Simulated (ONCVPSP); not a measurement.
# Lead: generating and testing an ONCV potential

Do these settings give a usable potential? It is generated, then checked for transferability, scattering, ghosts and hardness.

Program: ONCVPSP 4.0.1.1 (patched build). Reference atom: PBE, scalar-relativistic, spherical and spin-unpolarised. All values are calculated.

## Step 1: Starting point

Typed settings, in words:

| Property | Result |
| --- | --- |
| element | lead (Pb, Z = 82) |
| type | optimised norm-conserving Vanderbilt (ONCV) |
| frozen core | [Kr] 4d10 4f14 |
| valence charge | 22 |
| reference configuration | 5s2 5p6 5d10 6s2 6p1.5 (charge +0.5) |
| partial waves | 5s+6s: rc 1.35 bohr, ncon 4, nbas 7, qcut 7.2 1/bohr, 2 projectors; 5p+6p: rc 1.70 bohr, ncon 4, nbas 7, qcut 9 1/bohr, 2 projectors; 5d: rc 1.60 bohr, ncon 5, nbas 10, qcut 11.1 1/bohr, 2 projectors, debl 2.2 Ha |
| local potential | polynomial inside 1.35 bohr (lpopt 3, dvloc0 2 Ha) |
| core correction | Teter function, fcfact 2.7, rcfact 1.5 |

The nodes and maxima of the atom's own shells, from an earlier all-electron run, set the scale for the radii.

All-electron outer shells of the reference configuration (PBE, scalar-relativistic, ld1.x):

```tsv
shell	level (eV)	outermost node (bohr)	outermost maximum (bohr)
4d	-405.74	0.19	0.39
5s	-147.81	0.45	0.79
4f	-136.54	–	0.35
5p	-89.48	0.49	0.88
5d	-24.81	0.52	1.07
6s	-15.47	1.01	1.95
6p	-6.53	1.18	2.57
```

## Step 2: Generating the potential

Pb.dat reads:

```
# ATOM AND REFERENCE CONFIGURATION
# atsym  z   nc   nv     iexc    psfile
  Pb 82.00   10    5        4      upf
#
#   n    l    f
    1    0    2.00
    2    0    2.00
    2    1    6.00
    3    0    2.00
    3    1    6.00
    3    2   10.00
    4    0    2.00
    4    1    6.00
    4    2   10.00
    4    3   14.00
    5    0    2.00
    5    1    6.00
    5    2   10.00
    6    0    2.00
    6    1    1.50
#
# PSEUDOPOTENTIAL AND OPTIMIZATION
# lmax
    2
#
#   l,   rc,      ep,       ncon, nbas, qcut
    0    1.35    0.00    4    7    7.20
    1    1.70    0.00    4    7    9.00
    2    1.60    0.00    5   10   11.10
#
# LOCAL POTENTIAL
# lloc, lpopt,  rc(5),   dvloc0
    4    3    1.35    2.00
#
# VANDERBILT-KLEINMAN-BYLANDER PROJECTORs
# l, nproj, debl
    0    2    1.10
    1    2    2.20
    2    2    2.20
#
# MODEL CORE CHARGE
# icmod, fcfact, rcfact
    3    2.70    1.50
#
# LOG DERIVATIVE ANALYSIS
# epsh1, epsh2, depsh
   -7.00    5.00    0.04
#
# OUTPUT GRID
# rlmax, drl
    6.00    0.01
#
# TEST CONFIGURATIONS
# ncnf
    4
# nvcnf
#   n    l    f
    5
    5    0    2.00
    5    1    6.00
    5    2   10.00
    6    0    2.00
    6    1    2.00
#
    5
    5    0    2.00
    5    1    6.00
    5    2   10.00
    6    0    2.00
    6    1    1.00
#
    5
    5    0    2.00
    5    1    6.00
    5    2   10.00
    6    0    2.00
    6    1    0.00
#
    5
    5    0    2.00
    5    1    6.00
    5    2   10.00
    6    0    0.00
    6    1    4.00
#
```

The run is started by

```bash
$ oncvpsp.x < Pb.dat > Pb.out
```

Output in Pb.out (without the consistency checks and plot data):

```text
ONCVPSP  (Optimized Norm-Conservinng Vanderbilt PSeudopotential)
scalar-relativistic version 4.0.1.1, modified

#   n    l    f        energy (Ha)
    1    0    2.00    -3.2391689E+03
    2    0    2.00    -5.7946278E+02
    2    1    6.00    -4.9695659E+02
    3    0    2.00    -1.3920329E+02
    3    1    6.00    -1.1555192E+02
    3    2   10.00    -9.1458698E+01
    4    0    2.00    -3.1620573E+01
    4    1    6.00    -2.3871598E+01
    4    2   10.00    -1.4910624E+01
    4    3   14.00    -5.0176691E+00
    5    0    2.00    -5.4317795E+00
    5    1    6.00    -3.2883957E+00
    5    2   10.00    -9.1191141E-01
    6    0    2.00    -5.6864314E-01
    6    1    1.50    -2.3997032E-01

Reference configufation results
  iterations    22
  all-electron total energy (Ha)   -2.08818159D+04

Begin loop to  construct optimized pseudo wave functions
and semi-local pseudopoentials for all angular momenta

Calculating optimized projector #   1

 for l=   0

    Fraction of norm inside rc  0.951639
    Optimizing pswf for qcut=   7.21 a_B^-1,  ecut=  25.96 Ha
    Residual kinetic energy error=  1.03D-03 Ha

    Energy error per electron        Cutoff
         Ha          eV             Ha
         0.01000     0.27211       19.90
         0.00100     0.02721       26.87
         0.00010     0.00272       65.77
         0.00001     0.00027       94.91

Calculating optimized projector #   2

 for l=   0

    Fraction of norm inside rc  0.082860
    Optimizing pswf for qcut=   7.21 a_B^-1,  ecut=  25.96 Ha
    Residual kinetic energy error=  1.18D-03 Ha

    Energy error per electron        Cutoff
         Ha          eV             Ha
         0.01000     0.27211       19.00
         0.00100     0.02721       26.83
         0.00010     0.00272       72.87
         0.00001     0.00027       91.72

Calculating optimized projector #   1

 for l=   1

    Fraction of norm inside rc  0.971022
    Optimizing pswf for qcut=   8.99 a_B^-1,  ecut=  40.43 Ha
    Residual kinetic energy error=  8.21D-08 Ha

    Energy error per electron        Cutoff
         Ha          eV             Ha
         0.01000     0.27211       15.23
         0.00100     0.02721       18.77
         0.00010     0.00272       21.80
         0.00001     0.00027       24.36

Calculating optimized projector #   2

 for l=   1

    Fraction of norm inside rc  0.065945
    Optimizing pswf for qcut=   8.99 a_B^-1,  ecut=  40.43 Ha
    Residual kinetic energy error=  2.39D-07 Ha

    Energy error per electron        Cutoff
         Ha          eV             Ha
         0.01000     0.27211       11.25
         0.00100     0.02721       15.23
         0.00010     0.00272       19.83
         0.00001     0.00027       32.18

   Wellstate for l =  2  n =  7
     eigenvalue =   1.2881
     asymptotic potential =   1.7881
     half-point radius =  4.3482

Calculating optimized projector #   1

 for l=   2

    Fraction of norm inside rc  0.763890
    Optimizing pswf for qcut=  11.09 a_B^-1,  ecut=  61.49 Ha
    Residual kinetic energy error=  8.51D-08 Ha

    Energy error per electron        Cutoff
         Ha          eV             Ha
         0.01000     0.27211       19.57
         0.00100     0.02721       24.24
         0.00010     0.00272       39.45
         0.00001     0.00027       48.98

Calculating optimized projector #   2

 for l=   2

    Fraction of norm inside rc  0.057214
    Optimizing pswf for qcut=  11.09 a_B^-1,  ecut=  61.49 Ha
    Residual kinetic energy error=  2.11D-08 Ha

    Energy error per electron        Cutoff
         Ha          eV             Ha
         0.01000     0.27211       16.91
         0.00100     0.02721       22.26
         0.00010     0.00272       27.18
         0.00001     0.00027       44.67

Construct Vanderbilt / Kleinmman-Bylander projectors

B matrix Hermiticity error, ll=   0
   1   2    1.2178E-03

  Orthonormal projector coefficients  7.1650E+00 -9.9009E-01

B matrix Hermiticity error, ll=   1
   1   2    4.4689E-04

  Orthonormal projector coefficients  1.8766E+00 -7.9835E-01

B matrix Hermiticity error, ll=   2
   1   2   -2.8462E-04

  Orthonormal projector coefficients -1.1161E+00  2.2236E-01

Model core correction analysis
  based on d2Exc/dn_idn_j

d2excae - all-electron derivatives

   -3.133292D-02   -2.694228D-02   -1.584402D-02   -2.224213D-03
   -1.210572D-03
   -2.694233D-02   -2.623946D-02   -1.877570D-02   -2.985191D-03
   -1.230271D-03
   -1.584409D-02   -1.877573D-02   -1.951855D-02   -8.962617D-03
   -3.809459D-03
   -2.224167D-03   -2.985024D-03   -8.962101D-03   -2.414068D-02
   -1.937869D-02
   -1.210575D-03   -1.230201D-03   -3.808743D-03   -1.937722D-02
   -2.548762D-02

d2excps - pseudofunction derivatives with no core correction

   -4.929315D-02   -3.626702D-02   -1.869426D-02   -4.484159D-03
   -1.882539D-03
   -3.626849D-02   -3.232503D-02   -2.079406D-02   -4.146821D-03
   -1.717243D-03
   -1.869452D-02   -2.079419D-02   -2.076373D-02   -9.234298D-03
   -3.955117D-03
   -4.485014D-03   -4.146703D-03   -9.233776D-03   -2.443365D-02
   -1.946593D-02
   -1.882696D-03   -1.717199D-03   -3.954400D-03   -1.946447D-02
   -2.552468D-02

rms 2nd derivative error    4.791939E-03

rmatch, rhocmatch    0.7228   28.0145

Teter function model core charge with specified parameters

d2excps - pseudofunction derivatives with core correction

   -3.043427D-02   -2.590636D-02   -1.524536D-02   -2.539533D-03
   -1.210815D-03
   -2.590641D-02   -2.472196D-02   -1.787225D-02   -3.281778D-03
   -1.257242D-03
   -1.524538D-02   -1.787223D-02   -1.941182D-02   -9.035295D-03
   -3.803106D-03
   -2.539490D-03   -3.281618D-03   -9.034777D-03   -2.418386D-02
   -1.939612D-02
   -1.210813D-03   -1.257169D-03   -3.802389D-03   -1.939465D-02
   -2.549142D-02

rms 2nd derivative error    5.659256E-04

Pseudoatom total energy -195.606923

Diagnostic tests using Vanderbilt-Kleinman-Bylander pseudopotentials
  1 or more projectors used as specified by nproj input data

   l    rcore       rmatch      e in        delta e   norm test  slope test

   0   1.3545669   1.3956945  -5.4317795   0.0000050   1.0004139   1.0003961
   0   1.3545669   1.3956945  -0.5686431   0.0000151   1.0000684   1.0000567

   1   1.7002929   1.7519175  -3.2883957   0.0000052   1.0003069   1.0002966
   1   1.7002929   1.7519175  -0.2399703   0.0000056   1.0000430   1.0000340

   2   1.6015627   1.6501896  -0.9119114   0.0000264   1.0001497   1.0001977
   2   1.6015627   1.6501896   1.2880886   0.0000934   1.0004133   1.0004133

 Testing for bound ghosts
   n   l    E NL Schr. Eq   E Basis Diag.   E Cutoff

   1   0       -5.431775       -5.431771    103.96
   2   0       -0.568628       -0.519767    103.96

   2   1       -3.288391       -3.288390     77.91
   3   1       -0.239965       -0.190512     77.91

   3   2       -0.911885       -0.911607    216.31

 Testing for highly-localized positive-energy ghosts
       l    <radius>/rc     E Basis Diag.   E Cutoff

Test configuration 0

   n   l     f        eae           eps        diff
   1   0  2.0000-3239.16890674
   2   0  2.0000 -579.46277859
   2   1  6.0000 -496.95659030
   3   0  2.0000 -139.20329340
   3   1  6.0000 -115.55191714
   3   2 10.0000  -91.45869793
   4   0  2.0000  -31.62057281
   4   1  6.0000  -23.87159821
   4   2 10.0000  -14.91062420
   4   3 14.0000   -5.01766913
   5   0  2.0000   -5.43177953   -5.43177456    4.98D-06
   5   1  6.0000   -3.28839569   -3.28839051    5.18D-06
   5   2 10.0000   -0.91191141   -0.91188496    2.64D-05
   6   0  2.0000   -0.56864314   -0.56862802    1.51D-05
   6   1  1.5000   -0.23997032   -0.23996470    5.62D-06

    Total energies and differences
      AE_ref= -2.08818159D+04  AE_tst= -2.08818159D+04  dif=  0.00D+00
      PS_ref= -1.95606923D+02  PS_tst= -1.95606923D+02  dif=  1.71D-13
      PSP excitation error= -1.71D-13

Test configuration 1

   n   l     f        eae           eps        diff
   1   0  2.0000-3239.03445423
   2   0  2.0000 -579.32866961
   2   1  6.0000 -496.82245232
   3   0  2.0000 -139.06925552
   3   1  6.0000 -115.41787571
   3   2 10.0000  -91.32467310
   4   0  2.0000  -31.48655995
   4   1  6.0000  -23.73758743
   4   2 10.0000  -14.77662339
   4   3 14.0000   -4.88367876
   5   0  2.0000   -5.29784881   -5.29774083    1.08D-04
   5   1  6.0000   -3.15438321   -3.15432415    5.91D-05
   5   2 10.0000   -0.77824862   -0.77822815    2.05D-05
   6   0  2.0000   -0.44247095   -0.44245467    1.63D-05
   6   1  2.0000   -0.12853929   -0.12853456    4.73D-06

    Total energies and differences
      AE_ref= -2.08818159D+04  AE_tst= -2.08819075D+04  dif= -9.16D-02
      PS_ref= -1.95606923D+02  PS_tst= -1.95698535D+02  dif= -9.16D-02
      PSP excitation error=  3.72D-05

Test configuration 2

   n   l     f        eae           eps        diff
   1   0  2.0000-3239.31894274
   2   0  2.0000 -579.61223514
   2   1  6.0000 -497.10609266
   3   0  2.0000 -139.35262244
   3   1  6.0000 -115.70125137
   3   2 10.0000  -91.60800694
   4   0  2.0000  -31.76984434
   4   1  6.0000  -24.02086295
   4   2 10.0000  -15.05986909
   4   3 14.0000   -5.16689211
   5   0  2.0000   -5.58083460   -5.58102361   -1.89D-04
   5   1  6.0000   -3.43752466   -3.43761743   -9.28D-05
   5   2 10.0000   -1.06031038   -1.06027395    3.64D-05
   6   0  2.0000   -0.70661687   -0.70661014    6.73D-06
   6   1  1.0000   -0.36222222   -0.36221906    3.16D-06

    Total energies and differences
      AE_ref= -2.08818159D+04  AE_tst= -2.08816658D+04  dif=  1.50D-01
      PS_ref= -1.95606923D+02  PS_tst= -1.95456775D+02  dif=  1.50D-01
      PSP excitation error= -6.81D-05

Test configuration 3

   n   l     f        eae           eps        diff
   1   0  2.0000-3239.65592507
   2   0  2.0000 -579.94728826
   2   1  6.0000 -497.44129063
   3   0  2.0000 -139.68721944
   3   1  6.0000 -116.03586365
   3   2 10.0000  -91.94254402
   4   0  2.0000  -32.10419988
   4   1  6.0000  -24.35518634
   4   2 10.0000  -15.39411758
   4   3 14.0000   -5.50105429
   5   0  2.0000   -5.91422626   -5.91512238   -8.96D-04
   5   1  6.0000   -3.77095058   -3.77139673   -4.46D-04
   5   2 10.0000   -1.39084196   -1.39077936    6.26D-05
   6   0  2.0000   -1.00851265   -1.00855846   -4.58D-05

    Total energies and differences
      AE_ref= -2.08818159D+04  AE_tst= -2.08811717D+04  dif=  6.44D-01
      PS_ref= -1.95606923D+02  PS_tst= -1.94962441D+02  dif=  6.44D-01
      PSP excitation error= -3.14D-04

Test configuration 4

   n   l     f        eae           eps        diff
   1   0  2.0000-3239.16593507
   2   0  2.0000 -579.45755194
   2   1  6.0000 -496.95116355
   3   0  2.0000 -139.19920318
   3   1  6.0000 -115.54779933
   3   2 10.0000  -91.45438553
   4   0  2.0000  -31.61698824
   4   1  6.0000  -23.86792373
   4   2 10.0000  -14.90679275
   4   3 14.0000   -5.01382165
   5   0  2.0000   -5.42793484   -5.42995422   -2.02D-03
   5   1  6.0000   -3.28387245   -3.28422153   -3.49D-04
   5   2 10.0000   -0.89844660   -0.89808042    3.66D-04
   6   1  4.0000   -0.17904677   -0.17906160   -1.48D-05

    Total energies and differences
      AE_ref= -2.08818159D+04  AE_tst= -2.08812521D+04  dif=  5.64D-01
      PS_ref= -1.95606923D+02  PS_tst= -1.95042748D+02  dif=  5.64D-01
      PSP excitation error= -3.28D-04
```

Run time: 6.2 s. Hardware: 1 thread of Neoverse-N1, shared host.

Partial waves on a coarse radial grid (AE all-electron, PS pseudo):

| r (bohr) | 5s AE | 5s PS | 5p AE | 5p PS |
| --- | --- | --- | --- | --- |
| 0.085 | 0.1499 | 0.1518 | 0.1951 | 0.0294 |
| 0.170 | 0.2748 | 0.3076 | 0.2592 | 0.1137 |
| 0.255 | -0.5686 | 0.4684 | -0.4453 | 0.2434 |
| 0.340 | -0.6830 | 0.6306 | -0.6493 | 0.4038 |
| 0.425 | -0.1916 | 0.7865 | -0.3446 | 0.5776 |
| 0.510 | 0.4272 | 0.9261 | 0.1438 | 0.7466 |
| 0.595 | 0.9128 | 1.0392 | 0.5969 | 0.8947 |
| 0.680 | 1.1971 | 1.1171 | 0.9258 | 1.0095 |
| 0.765 | 1.3026 | 1.1532 | 1.1177 | 1.0831 |
| 0.850 | 1.2816 | 1.1443 | 1.1949 | 1.1134 |
| 0.935 | 1.1829 | 1.0907 | 1.1874 | 1.1024 |
| 1.020 | 1.0456 | 0.9984 | 1.1244 | 1.0562 |
| 1.105 | 0.8962 | 0.8788 | 1.0296 | 0.9831 |
| 1.190 | 0.7508 | 0.7469 | 0.9199 | 0.8925 |
| 1.275 | 0.6183 | 0.6178 | 0.8071 | 0.7931 |
| 1.360 | 0.5024 | 0.5022 | 0.6983 | 0.6923 |
| 1.445 | 0.4040 | 0.4038 | 0.5976 | 0.5955 |
| 1.530 | 0.3222 | 0.3221 | 0.5070 | 0.5065 |
| 1.615 | 0.2552 | 0.2551 | 0.4272 | 0.4270 |
| 1.700 | 0.2010 | 0.2009 | 0.3579 | 0.3578 |
| 1.785 | 0.1576 | 0.1575 | 0.2985 | 0.2984 |
| 1.870 | 0.1231 | 0.1231 | 0.2480 | 0.2479 |
| 1.955 | 0.0959 | 0.0958 | 0.2054 | 0.2053 |
| 2.040 | 0.0745 | 0.0744 | 0.1696 | 0.1696 |
| 2.125 | 0.0577 | 0.0577 | 0.1398 | 0.1397 |
| 2.210 | 0.0446 | 0.0446 | 0.1149 | 0.1149 |

Densities times 4π (e/bohr³); a dash where the program caps the true core:

| r (bohr) | pseudo valence | true core | model core |
| --- | --- | --- | --- |
| 0.085 | 7.966 | – | 74.18 |
| 0.255 | 13.78 | – | 63.44 |
| 0.425 | 22.01 | – | 46.19 |
| 0.595 | 27.6 | 99.91 | 28.32 |
| 0.765 | 27.08 | 18.5 | 14.35 |
| 0.935 | 21.22 | 3.621 | 5.824 |
| 1.105 | 13.92 | 0.7783 | 1.787 |
| 1.275 | 8.25 | 0.1811 | 0.3685 |
| 1.445 | 4.776 | 0.04467 | 0.03627 |
| 1.615 | 2.837 | 0.01153 | 6.04e-05 |
| 1.785 | 1.758 | 0.003065 | 0.001577 |
| 1.955 | 1.139 | 0.0008378 | 0.00072 |
| 2.125 | 0.7654 | 0.0002336 | 1.893e-05 |

## Step 3: Transferability, from the output's test configurations

The tests as a table, with energies relative to 5s2 5p6 5d10 6s2 6p1.5.

```csv
valence configuration,charge,ΔE all-electron (eV),error AE − PS (meV)
5s2 5p6 5d10 6s2 6p2,0,-2.492,+1.0
5s2 5p6 5d10 6s2 6p1,+1,4.084,-1.9
5s2 5p6 5d10 6s2 6p0,+2,17.529,-8.5
5s2 5p6 5d10 6s0 6p4,0,15.343,-8.9
```

## Step 4: Logarithmic derivatives

Taken from the files of the generation run. The phase is arctan(r·R′/R) of the radial function R, unwrapped, with energies in Ha. A pole is an energy at which the radial function vanishes at the test radius. The pseudo phase is shifted by a multiple of π to meet the all-electron one at the reference energy. Levels narrower than the energy grid can be missing from the poles. The last column is the largest difference on the grid between −0.5 and +0.5 Ha.

```tsv
channel	radius (bohr)	reference (Ha)	poles AE	poles PS	window around the reference with phases within 0.05 rad (Ha)	largest difference near zero (rad)
s	1.37	-0.57	-4.73	-4.73	the whole range	0.000
p	1.72	-0.24	-3.02	-3.02	the whole range	0.000
d	1.62	-0.91	0.21	0.21	the whole range	0.000
```

Phases (rad) along the scan:

| E (Ha) | s AE | s PS | d AE | d PS |
| --- | --- | --- | --- | --- |
| -6.96 | 0.881 | 0.880 | 1.353 | 1.353 |
| -6.32 | 0.033 | 0.032 | 1.337 | 1.337 |
| -5.68 | -1.179 | -1.179 | 1.316 | 1.316 |
| -5.04 | -1.500 | -1.500 | 1.289 | 1.289 |
| -4.40 | -1.625 | -1.625 | 1.252 | 1.252 |
| -3.76 | -1.702 | -1.702 | 1.195 | 1.195 |
| -3.12 | -1.762 | -1.762 | 1.099 | 1.099 |
| -2.48 | -1.820 | -1.820 | 0.891 | 0.891 |
| -1.84 | -1.884 | -1.884 | 0.244 | 0.244 |
| -1.20 | -1.965 | -1.966 | -0.933 | -0.933 |
| -0.56 | -2.080 | -2.080 | -1.375 | -1.375 |
| 0.08 | -2.263 | -2.263 | -1.547 | -1.547 |
| 0.72 | -2.582 | -2.583 | -1.651 | -1.651 |
| 1.36 | -3.113 | -3.117 | -1.741 | -1.741 |
| 2.00 | -3.685 | -3.692 | -1.845 | -1.845 |
| 2.64 | -4.053 | -4.060 | -2.004 | -2.004 |
| 3.28 | -4.259 | -4.266 | -2.335 | -2.335 |
| 3.92 | -4.382 | -4.389 | -3.136 | -3.139 |
| 4.56 | -4.463 | -4.470 | -3.955 | -3.958 |

## Step 5: Convergence and ghost test

From the same output: the cutoffs (Ha) at which the residual kinetic energy of the hardest occupied pseudo-wave falls to 1 and 0.1 mHa per electron are 27 Ha and 73 Ha.

The program's own ghost test: no bound ghost flagged; no localised positive-energy state flagged.

Cutoff (Ha) at which the first wave of each channel reaches a given error (Ha per electron):

| error | s | p | d |
| --- | --- | --- | --- |
| 1.0e-02 | 19.9 | 15.2 | 19.6 |
| 3.2e-03 | 22.9 | 17.1 | 22.0 |
| 1.0e-03 | 26.9 | 18.8 | 24.2 |
| 3.2e-04 | 55.3 | 20.4 | 27.3 |
| 1.0e-04 | 65.8 | 21.8 | 39.5 |
| 3.2e-05 | 72.7 | 23.1 | 45.0 |
| 1.0e-05 | 94.9 | 24.4 | 49.0 |

## Step 6: Outcome

```
                                                quantity                               value
  cutoffs for 1 and 0.1 mHa per electron, occupied waves                     27 Ha and 73 Ha
                                            bound ghosts                          none found
                                          GHOST(+) flags                  none at low energy
                            largest test error (AE − PS)  -8.9 meV, for 5s2 5p6 5d10 6s0 6p4
largest phase difference near zero energy, channels read                           0.000 rad
 rms error of d²Exc/dn², without and with the model core                   4.79 and 0.57 mHa
```

**Reading.** The worst unpolarised test, 5s2 5p6 5d10 6s0 6p4, is off by 8.9 meV on 15.3 eV; by total energies transferability rates as good. By its cutoff, 27 Ha for the looser tolerance, it is of middling hardness. The tighter tolerance needs 73 Ha, and converged work needs a cutoff nearer that. No bound ghost shows below the valence levels. Near zero energy the phases of the channels with partial waves agree within 0.001 rad. Note that the frozen 4f shell (-137 eV) lies hardly deeper, if at all, than the valence 5s shell (-148 eV). All of this concerns the isolated atom, not yet a solid.
